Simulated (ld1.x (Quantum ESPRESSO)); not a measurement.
**A PAW potential for Sm, from input to tests**

Aim: build the potential from the settings below, then test how well it stands in for the atom: other configurations, scattering, ghost states and the plane-wave cutoff that it needs.

Method: ld1.x (Quantum ESPRESSO) 7.5, PBEsol, scalar-relativistic.

### Step 1. The atom and the settings

Typed settings, in words:

```
element                 : samarium (Sm, Z = 62)
type                    : PAW
frozen core             : [Kr] 4d10
valence charge          : 16
reference configuration : 4f6 5s2 5p6 5d0.5 6s1.5 6p0
partial waves           : 5s (bound): rcut 1.85, rcutus 2.25 bohr; 6s (bound): rcut 1.85, rcutus 2.25 bohr; 5p (bound): rcut 2.20, rcutus 2.35 bohr; 6p (bound, empty): rcut 2.20, rcutus 2.35 bohr; 5d (bound): rcut 2.30, rcutus 2.45 bohr; 5d channel at 1.65 Ry: rcut 2.30, rcutus 2.45 bohr; 4f (bound): rcut 1.20, rcutus 1.60 bohr; 4f channel at 0.55 Ry: rcut 1.20, rcutus 1.60 bohr
local potential         : all-electron potential smoothed inside 1.90 bohr (lloc = -1)
core correction         : a·sin(br)/r model core inside 1.40 bohr
augmentation charge     : BESSEL, radius 1.10 bohr
```

### Step 2. The generation run

File Sm.in:

```
 &input
   title='Sm', zed=62., rel=1, dft='PBESOL', iswitch=3,
   config='[Xe] 4f6 5d0.5 6s1.5 6p0',
   nld=4, rlderiv=2.65, eminld=-5.0, emaxld=5.0, deld=0.02
 /
 &inputp
   pseudotype=3, lpaw=.true., tm=.true., lloc=-1, rcloc=1.90,
   nlcc=.true., rcore=1.40,
   which_augfun='BESSEL', rmatch_augfun=1.10,
   file_pseudopw='Sm.UPF', file_wfcaegen='ae.wfc', file_wfcncgen='nc.wfc', file_beta='beta', file_chi='chi', file_wfcusgen='us.wfc'
 /
8
5S  1  0   2.00   0.00  1.85  2.25  0.0
6S  2  0   1.50   0.00  1.85  2.25  0.0
5P  2  1   6.00   0.00  2.20  2.35  0.0
6P  3  1   0.00   0.00  2.20  2.35  0.0
5D  3  2   0.50   0.00  2.30  2.45  0.0
5D  3  2   0.00   1.65  2.30  2.45  0.0
4F  4  3   6.00   0.00  1.20  1.60  0.0
4F  4  3   0.00   0.55  1.20  1.60  0.0
 &test
   configts(1)='4f6 5s2 5p6 5d0.5 6s1.5 6p0'
 /
```

Launch:

```
$ ld1.x < Sm.in > Sm.out
```

The output, Sm.out (without the banner and most projector matrices):

```text
     Program LD1 v.7.5
     --------------------------- All-electron run ----------------------------

     Sm
     scalar relativistic calculation

     atomic number is 62.00
     dft =PBESOL   lsd =0 sic =0 latt =0  beta=0.20 tr2=1.0E-14
     Exchange-correlation= PBESOL
                           (   1   4  10   8   0   0   0)
     mesh =1259 r(mesh) =  99.27220 a.u. xmin = -7.00 dx = 0.01250
     1 Ry =  13.60569312 eV, c = 137.03599908

     n l     nl                  e(Ry)          e(Ha)          e(eV)
     1 0     1S 1( 2.00)     -3429.4212     -1714.7106    -46659.6529
     2 0     2S 1( 2.00)      -560.3874      -280.1937     -7624.4587
     2 1     2P 1( 6.00)      -499.9294      -249.9647     -6801.8862
     3 0     3S 1( 2.00)      -122.7312       -61.3656     -1669.8430
     3 1     3P 1( 6.00)      -103.8348       -51.9174     -1412.7446
     4 0     4S 1( 2.00)       -24.3369       -12.1684      -331.1201
     4 1     4P 1( 6.00)       -18.1264        -9.0632      -246.6226
     3 2     3D 1(10.00)       -78.2447       -39.1224     -1064.5736
     5 0     5S 1( 2.00)        -3.1363        -1.5682       -42.6717
     5 1     5P 1( 6.00)        -1.6654        -0.8327       -22.6590
     4 2     4D 1(10.00)        -9.4167        -4.7083      -128.1201
     4 3     4F 1( 6.00)        -0.1418        -0.0709        -1.9299
     5 2     5D 1( 0.50)        -0.1008        -0.0504        -1.3715
     6 0     6S 1( 1.50)        -0.2492        -0.1246        -3.3905
     6 1     6P 1( 0.00)        -0.0805        -0.0403        -1.0953

     final scf error:  7.4E-15 reached in  32 iterations

     Etot =  -20847.001485 Ry,  -10423.500743 Ha, -283637.904740 eV

     Ekin =   22284.123919 Ry,   11142.061959 Ha,  303190.951550 eV
     Encl =  -50762.070151 Ry,  -25381.035075 Ha, -690653.148756 eV
     Eh   =    8094.100704 Ry,    4047.050352 Ha,  110125.850285 eV
     Exc  =    -463.155957 Ry,    -231.577979 Ha,   -6301.557819 eV

     normalization and overlap integrals

     s(1S/1S) =  1.000000  <r> =   0.0227  <r2> =    0.0007  r(max) =   0.0144
     s(2S/2S) =  1.000000  <r> =   0.0970  <r2> =    0.0111  r(max) =   0.0819
     s(2P/2P) =  1.000000  <r> =   0.0855  <r2> =    0.0089  r(max) =   0.0662
     s(3S/3S) =  1.000000  <r> =   0.2550  <r2> =    0.0743  r(max) =   0.2341
     s(3P/3P) =  1.000000  <r> =   0.2534  <r2> =    0.0744  r(max) =   0.2283
     s(4S/4S) =  1.000000  <r> =   0.5792  <r2> =    0.3787  r(max) =   0.5408
     s(4P/4P) =  1.000000  <r> =   0.6134  <r2> =    0.4279  r(max) =   0.5615
     s(3D/3D) =  1.000000  <r> =   0.2310  <r2> =    0.0628  r(max) =   0.1869
     s(5S/5S) =  1.000000  <r> =   1.4106  <r2> =    2.2409  r(max) =   1.2654
     s(5P/5P) =  1.000000  <r> =   1.6653  <r2> =    3.1604  r(max) =   1.4339
     s(4D/4D) =  1.000000  <r> =   0.6708  <r2> =    0.5223  r(max) =   0.5903
     s(4F/4F) =  1.000001  <r> =   1.0259  <r2> =    1.5080  r(max) =   0.6129
     s(5D/5D) =  1.000000  <r> =   3.5073  <r2> =   15.7086  r(max) =   2.2208
     s(6S/6S) =  1.000000  <r> =   4.3807  <r2> =   21.8454  r(max) =   3.7075
     s(6P/6P) =  1.000000  <r> =   6.2158  <r2> =   44.6530  r(max) =   5.0676

     ------------------------ End of All-electron run ------------------------

     --------------------- Generating PAW atomic setup --------------------

      Generating local potential from pseudized AE potential:
      Matching radius rcloc =   1.9000

      Local pseudo, rcloc= 1.911 Estimated cut-off energy=     6.85 Ry

      Computing core charge for nlcc:

       r > 1.42 : true rho core
       r < 1.42 : rho core = a sin(br)/r    a=   1.69  b=   2.00

      Integrated core pseudo-charge :   1.39
      Wfc-us  5S rcutus= 2.277  Estimated cut-off energy=    10.64 Ry
      Wfc-us  6S rcutus= 2.277  Estimated cut-off energy=    21.41 Ry
      Wfc-us  5P rcutus= 2.335  Estimated cut-off energy=    15.31 Ry
      Wfc-us  6P rcutus= 2.335  Estimated cut-off energy=    26.62 Ry
      Wfc-us  5D rcutus= 2.454  Estimated cut-off energy=    18.54 Ry
      Wfc-us  5D rcutus= 2.454  Estimated cut-off energy=    27.39 Ry
      Wfc-us  4F rcutus= 1.605  Estimated cut-off energy=    61.69 Ry
      Wfc-us  4F rcutus= 1.605  Estimated cut-off energy=    81.89 Ry

     Required augmentation: BESSEL   radius:    1.100000
     Suggested rho cutoff for augmentation: 127.12 Ry

     Estimated PAW energy = -596.393444 Ryd

     The PAW screened D coefficients
     6.53159     3.12555     0.00000     0.00000     0.00000     0.00000
     0.00000     0.00000
     3.12555     1.35231     0.00000     0.00000     0.00000     0.00000
     0.00000     0.00000
     0.00000     0.00000     1.21443     0.46046     0.00000     0.00000
     0.00000     0.00000
     0.00000     0.00000     0.46046     0.13193     0.00000     0.00000
     0.00000     0.00000
     0.00000     0.00000     0.00000     0.00000     0.12577     0.17349
     0.00000     0.00000
     0.00000     0.00000     0.00000     0.00000     0.17349     0.23696
     0.00000     0.00000
     0.00000     0.00000     0.00000     0.00000     0.00000     0.00000
    -1.82663    -0.93252
     0.00000     0.00000     0.00000     0.00000     0.00000     0.00000
    -0.93252    -0.49256

     The PAW descreened D coefficients (US)
    -1.27637    -1.25276     0.00000     0.00000     0.00000     0.00000
     0.00000     0.00000
    -1.25276    -0.81901     0.00000     0.00000     0.00000     0.00000
     0.00000     0.00000
     0.00000     0.00000     0.08382    -0.47741     0.00000     0.00000
     0.00000     0.00000
     0.00000     0.00000    -0.47741    -0.26561     0.00000     0.00000
     0.00000     0.00000
     0.00000     0.00000     0.00000     0.00000    -0.00799     0.00329
     0.00000     0.00000
     0.00000     0.00000     0.00000     0.00000     0.00329    -0.01759
     0.00000     0.00000
     0.00000     0.00000     0.00000     0.00000     0.00000     0.00000
     6.33014     3.75637
     0.00000     0.00000     0.00000     0.00000     0.00000     0.00000
     3.75637     2.22080

     ------------------- End of pseudopotential generation -------------------

     [... the all-electron block is printed once more ...]


     Computing logarithmic derivative in   2.66215
     Computing logarithmic derivative in   2.66215
     Computing the partial wave expansion
     R is outside the sphere for l=    0 j= 0.00
     R is outside the sphere for l=    0 j= 0.00
     R is outside the sphere for l=    1 j= 0.00
     R is outside the sphere for l=    1 j= 0.00
     R is outside the sphere for l=    2 j= 0.00
     R is outside the sphere for l=    2 j= 0.00
     R is outside the sphere for l=    3 j= 0.00
     R is outside the sphere for l=    3 j= 0.00

     ---------------------- Testing the pseudopotential ----------------------

     Sm
     scalar relativistic calculation

     atomic number is 62.00   valence charge is 16.00
     dft = SLA  PW   PSX  PSC   lsd =0 sic =0 latt =0  beta=0.20 tr2=1.0E-14
     mesh =1259 r(mesh) =  99.27220 xmin = -7.00 dx = 0.01250

     n l     nl             e AE (Ry)        e PS (Ry)    De AE-PS (Ry)
     4 3     4F   1( 6.00)       -0.14184       -0.14195        0.00011
     1 0     5S   1( 2.00)       -3.13631       -3.13644        0.00012
     2 1     5P   1( 6.00)       -1.66540       -1.66551        0.00010
     3 2     5D   1( 0.50)       -0.10080       -0.10086        0.00006
     2 0     6S   1( 1.50)       -0.24920       -0.24925        0.00005
     3 1     6P   1( 0.00)       -0.08050       -0.08054        0.00003

     eps = 7.2E-15  iter = 41

     Etot =  -20847.001485 Ry,  -10423.500743 Ha, -283637.904740 eV
     Etotps =  -596.393433 Ry,    -298.196717 Ha,   -8114.346036 eV

     Ekin =     315.650695 Ry,     157.825348 Ha,    4294.646496 eV
     Encl =    -598.386547 Ry,    -299.193274 Ha,   -8141.463731 eV
     Ehrt =     149.498184 Ry,      74.749092 Ha,    2034.026420 eV
     Ecxc =    -463.155766 Ry,    -231.577883 Ha,   -6301.555221 eV
     (Ecc =      -1.169780 Ry,      -0.584890 Ha,     -15.915662 eV)

     ---------------------- End of pseudopotential test ----------------------
```

It took 3.2 s on 1 thread of Neoverse-V1, shared host. (Generation and the later configuration tests together.)

Partial waves on a coarse radial grid (AE all-electron, PS pseudo):

```tsv
r (bohr)	4f AE	4f PS
0.123	0.1054	0.0005
0.245	0.4585	0.0081
0.368	0.7828	0.0371
0.490	0.9559	0.1008
0.613	1.0023	0.2037
0.735	0.9731	0.3327
0.858	0.9073	0.4649
0.980	0.8289	0.5697
1.103	0.7483	0.6275
1.225	0.6725	0.6319
1.348	0.6022	0.5951
1.470	0.5392	0.5392
1.593	0.4825	0.4825
1.715	0.4326	0.4326
1.838	0.3880	0.3880
1.960	0.3489	0.3489
2.083	0.3141	0.3141
2.205	0.2836	0.2836
2.328	0.2564	0.2564
2.450	0.2326	0.2326
2.573	0.2113	0.2113
2.695	0.1925	0.1925
2.818	0.1757	0.1757
2.940	0.1609	0.1609
3.063	0.1475	0.1475
3.185	0.1357	0.1357
```

### Step 3. Testing the new file in other configurations

File Sm.test.in:

```
 &input
   title='Sm', zed=62., rel=1, dft='PBESOL', iswitch=2,
   config='[Xe] 4f6 5d0.5 6s1.5 6p0'
 /
 &test
   file_pseudo='Sm.UPF', nconf=8,
   configts(1)='4f6 5s2 5p6 5d0.5 6s1.5 6p0',
   configts(2)='4f6 5s2 5p6 5d0 6s2 6p0',
   configts(3)='4f6 5s2 5p6 5d0 6s1 6p0',
   configts(4)='4f6 5s2 5p6 5d0 6s0 6p0',
   configts(5)='4f6 5s2 5p6 5d0 6s0 6p2',
   configts(6)='4f5 5s2 5p6 5d1 6s1 6p0',
   configts(7)='4f6 5s2 5p6 5d0 6s0 6p1',
   configts(8)='4f4 5s2 5p6 5d0 6s0 6p0'
 /
```

Launch:

```
$ ld1.x < Sm.test.in > Sm.test.out
```

Sm.test.out, the pseudopotential blocks:

```text
     ---------------------- Testing the pseudopotential ----------------------

     Sm
     scalar relativistic calculation

     atomic number is 62.00   valence charge is 16.00
     dft =SLA  PW   PSX  PSC   lsd =0 sic =0 latt =0  beta=0.20 tr2=1.0E-14
     mesh =1259 r(mesh) =  99.27220 xmin = -7.00 dx = 0.01250

     n l     nl             e AE (Ry)        e PS (Ry)    De AE-PS (Ry)
     4 3     4F   1( 6.00)       -0.14184       -0.14195        0.00011
     1 0     5S   1( 2.00)       -3.13631       -3.13644        0.00012
     2 1     5P   1( 6.00)       -1.66540       -1.66551        0.00010
     3 2     5D   1( 0.50)       -0.10080       -0.10086        0.00006
     2 0     6S   1( 1.50)       -0.24920       -0.24925        0.00005
     3 1     6P   1( 0.00)       -0.08050       -0.08054        0.00003

     eps = 9.3E-15  iter = 21

     Etot =  -20847.001485 Ry,  -10423.500743 Ha, -283637.904740 eV
     Etotps =  -596.393432 Ry,    -298.196716 Ha,   -8114.346011 eV

     Ekin =     315.650701 Ry,     157.825351 Ha,    4294.646574 eV
     Encl =    -598.386551 Ry,    -299.193275 Ha,   -8141.463779 eV
     Ehrt =     149.498184 Ry,      74.749092 Ha,    2034.026416 eV
     Ecxc =    -463.155766 Ry,    -231.577883 Ha,   -6301.555222 eV
     (Ecc =      -1.169780 Ry,      -0.584890 Ha,     -15.915662 eV)

     ---------------------- End of pseudopotential test ----------------------

     ---------------------- Testing the pseudopotential ----------------------

     Sm
     [...]
     n l     nl             e AE (Ry)        e PS (Ry)    De AE-PS (Ry)
     4 3     4F   1( 6.00)       -0.18435       -0.18310       -0.00125
     1 0     5S   1( 2.00)       -3.18243       -3.18285        0.00042
     2 1     5P   1( 6.00)       -1.70850       -1.70872        0.00022
     3 2     5D   1( 0.00)       -0.12488       -0.12496        0.00008
     2 0     6S   1( 2.00)       -0.26463       -0.26472        0.00009
     3 1     6P   1( 0.00)       -0.08758       -0.08760        0.00002

     eps = 8.8E-15  iter = 19

     Etot =  -20847.073605 Ry,  -10423.536802 Ha, -283638.885978 eV
     Etotps =  -596.465589 Ry,    -298.232794 Ha,   -8115.327762 eV
     dEtot_ae =      -0.072120 Ry
     dEtot_ps =      -0.072157 Ry,   Delta E=       0.000038 Ry

     [...]
     ---------------------- End of pseudopotential test ----------------------

     ---------------------- Testing the pseudopotential ----------------------

     Sm
     [...]
     n l     nl             e AE (Ry)        e PS (Ry)    De AE-PS (Ry)
     4 3     4F   1( 6.00)       -0.63325       -0.63379        0.00054
     1 0     5S   1( 2.00)       -3.63642       -3.63634       -0.00009
     2 1     5P   1( 6.00)       -2.16131       -2.16147        0.00015
     3 2     5D   1( 0.00)       -0.53032       -0.53044        0.00012
     2 0     6S   1( 1.00)       -0.61850       -0.61841       -0.00009
     3 1     6P   1( 0.00)       -0.38770       -0.38766       -0.00003

     eps = 6.9E-15  iter = 47

     Etot =  -20846.635297 Ry,  -10423.317649 Ha, -283632.922500 eV
     Etotps =  -596.027091 Ry,    -298.013545 Ha,   -8109.361693 eV
     dEtot_ae =       0.366188 Ry
     dEtot_ps =       0.366341 Ry,   Delta E=      -0.000153 Ry

     [...]
     ---------------------- End of pseudopotential test ----------------------

     ---------------------- Testing the pseudopotential ----------------------

     Sm
     [...]
     n l     nl             e AE (Ry)        e PS (Ry)    De AE-PS (Ry)
     4 3     4F   1( 6.00)       -1.15663       -1.15884        0.00221
     1 0     5S   1( 2.00)       -4.16597       -4.16544       -0.00053
     2 1     5P   1( 6.00)       -2.68645       -2.68644       -0.00001
     3 2     5D   1( 0.00)       -0.99661       -0.99675        0.00014
     2 0     6S   1( 0.00)       -1.00026       -0.99986       -0.00041
     3 1     6P   1( 0.00)       -0.70976       -0.70943       -0.00033

     eps = 9.7E-15  iter = 32

     Etot =  -20845.827766 Ry,  -10422.913883 Ha, -283621.935472 eV
     Etotps =  -595.219524 Ry,    -297.609762 Ha,   -8098.374183 eV
     dEtot_ae =       1.173720 Ry
     dEtot_ps =       1.173908 Ry,   Delta E=      -0.000188 Ry

     [...]
     ---------------------- End of pseudopotential test ----------------------

     ---------------------- Testing the pseudopotential ----------------------

     Sm
     [...]
     n l     nl             e AE (Ry)        e PS (Ry)    De AE-PS (Ry)
     4 3     4F   1( 6.00)       -0.36500       -0.36607        0.00108
     1 0     5S   1( 2.00)       -3.37046       -3.37031       -0.00015
     2 1     5P   1( 6.00)       -1.89375       -1.89391        0.00016
     3 2     5D   1( 0.00)       -0.25868       -0.25883        0.00015
     2 0     6S   1( 0.00)       -0.35837       -0.35828       -0.00009
     3 1     6P   1( 2.00)       -0.16506       -0.16505       -0.00002

     eps = 4.6E-15  iter = 29

     Etot =  -20846.703646 Ry,  -10423.351823 Ha, -283633.852428 eV
     Etotps =  -596.095512 Ry,    -298.047756 Ha,   -8110.292605 eV
     dEtot_ae =       0.297839 Ry
     dEtot_ps =       0.297920 Ry,   Delta E=      -0.000080 Ry

     [...]
     ---------------------- End of pseudopotential test ----------------------
```

3 tests gave no usable energy difference (4f5 5s2 5p6 5d1 6s1 6p0; 4f6 5s2 5p6 5d0 6s0 6p1; 4f4 5s2 5p6 5d0 6s0 6p0); the test run stopped with "negative rho".

The tests as a table, with energies relative to 4f6 5s2 5p6 5d0.5 6s1.5 6p0.

| valence configuration | charge | ΔE all-electron (eV) | error AE − PS (meV) |
| --- | --- | --- | --- |
| 4f6 5s2 5p6 5d0 6s2 6p0 | 0 | -0.981 | +0.5 |
| 4f6 5s2 5p6 5d0 6s1 6p0 | +1 | 4.982 | -2.1 |
| 4f6 5s2 5p6 5d0 6s0 6p0 | +2 | 15.969 | -2.6 |
| 4f6 5s2 5p6 5d0 6s0 6p2 | 0 | 4.052 | -1.1 |

### Step 4. Does it scatter like the atom?

Taken from the files of the generation run. The phase is arctan(r·u′/u) with u = r·R, unwrapped, with energies in Ry. A pole is an energy at which the radial function vanishes at the test radius. The pseudo phase is shifted by a multiple of π to meet the all-electron one at the reference energy. Levels narrower than the energy grid can be missing from the poles. Left out: d, where the overlap operator is not positive , so their phases aren't trusted. The last column is the largest difference on the grid between −1 and +1 Ry.

| channel | radius (bohr) | reference (Ry) | poles AE | poles PS | window around the reference with phases within 0.05 rad (Ry) | largest difference near zero (rad) |
| --- | --- | --- | --- | --- | --- | --- |
| s | 2.66 | -0.25 | -2.98, 4.22 | -2.98, 4.26 | the whole range | 0.002 |
| p | 2.66 | -0.08 | -1.28 | -1.28 | the whole range | 0.001 |
| f | 2.66 | -0.14 | -0.06, 4.40 | -0.06, 4.43 | the whole range | 0.000 |

Phases (rad) along the scan:

```tsv
E (Ry)	s AE	s PS	p AE	p PS
-5.00	1.365	1.365	1.380	1.380
-4.48	1.339	1.339	1.364	1.364
-3.96	1.286	1.286	1.342	1.343
-3.44	1.001	1.001	1.310	1.310
-2.92	-1.608	-1.608	1.253	1.253
-2.40	-1.742	-1.742	1.102	1.102
-1.88	-1.802	-1.802	-0.300	-0.301
-1.36	-1.860	-1.860	-1.534	-1.534
-0.84	-1.940	-1.940	-1.690	-1.690
-0.32	-2.077	-2.077	-1.773	-1.773
0.20	-2.377	-2.377	-1.854	-1.854
0.72	-3.157	-3.155	-1.969	-1.969
1.24	-4.019	-4.016	-2.189	-2.187
1.76	-4.363	-4.361	-2.764	-2.749
2.28	-4.512	-4.511	-3.777	-3.750
2.80	-4.595	-4.593	-4.268	-4.251
3.32	-4.649	-4.646	-4.459	-4.446
3.84	-4.688	-4.686	-4.556	-4.545
4.36	-4.721	-4.718	-4.617	-4.605
4.88	-4.750	-4.747	-4.659	-4.647
```

### Step 5. Cutoff and ghost test in a Bessel basis

A separate test, outside the generator: the pseudo-atom's Hamiltonian at the reference potential is diagonalised in spherical Bessel functions j_l(qr) that vanish at 20 bohr, with q² up to the cutoff.

No cutoffs are read. The overlap operator is not positive in d (lowest eigenvalue -2.064), so the test is not defined there. The ghost test is not conclusive.

### Step 6. What came out

| quantity | value |
| --- | --- |
| cutoffs | not determined |
| bound ghosts | not determined |
| largest test error (AE − PS) | -2.6 meV, for 4f6 5s2 5p6 5d0 6s0 6p0 (3 tests unsolved) |
| largest phase difference near zero energy, channels read | 0.002 rad |
| lowest eigenvalue of the overlap (Bessel basis) | -2.064 (d) |

In words: The overlap operator is not positive definite in d, so a plane-wave run would break down once the basis is large enough. The worst unpolarised test, 4f6 5s2 5p6 5d0 6s0 6p0, is off by 2.6 meV on 16.0 eV; by total energies transferability rates as very good where solved. The test run broke off, so later configurations gave nothing; the verdict rests on few tests. No cutoffs are read. Ghosts could not be judged. Near zero energy the phases of the channels with partial waves that could be evaluated agree within 0.002 rad. These are tests on the free atom; a crystal test is still owed.
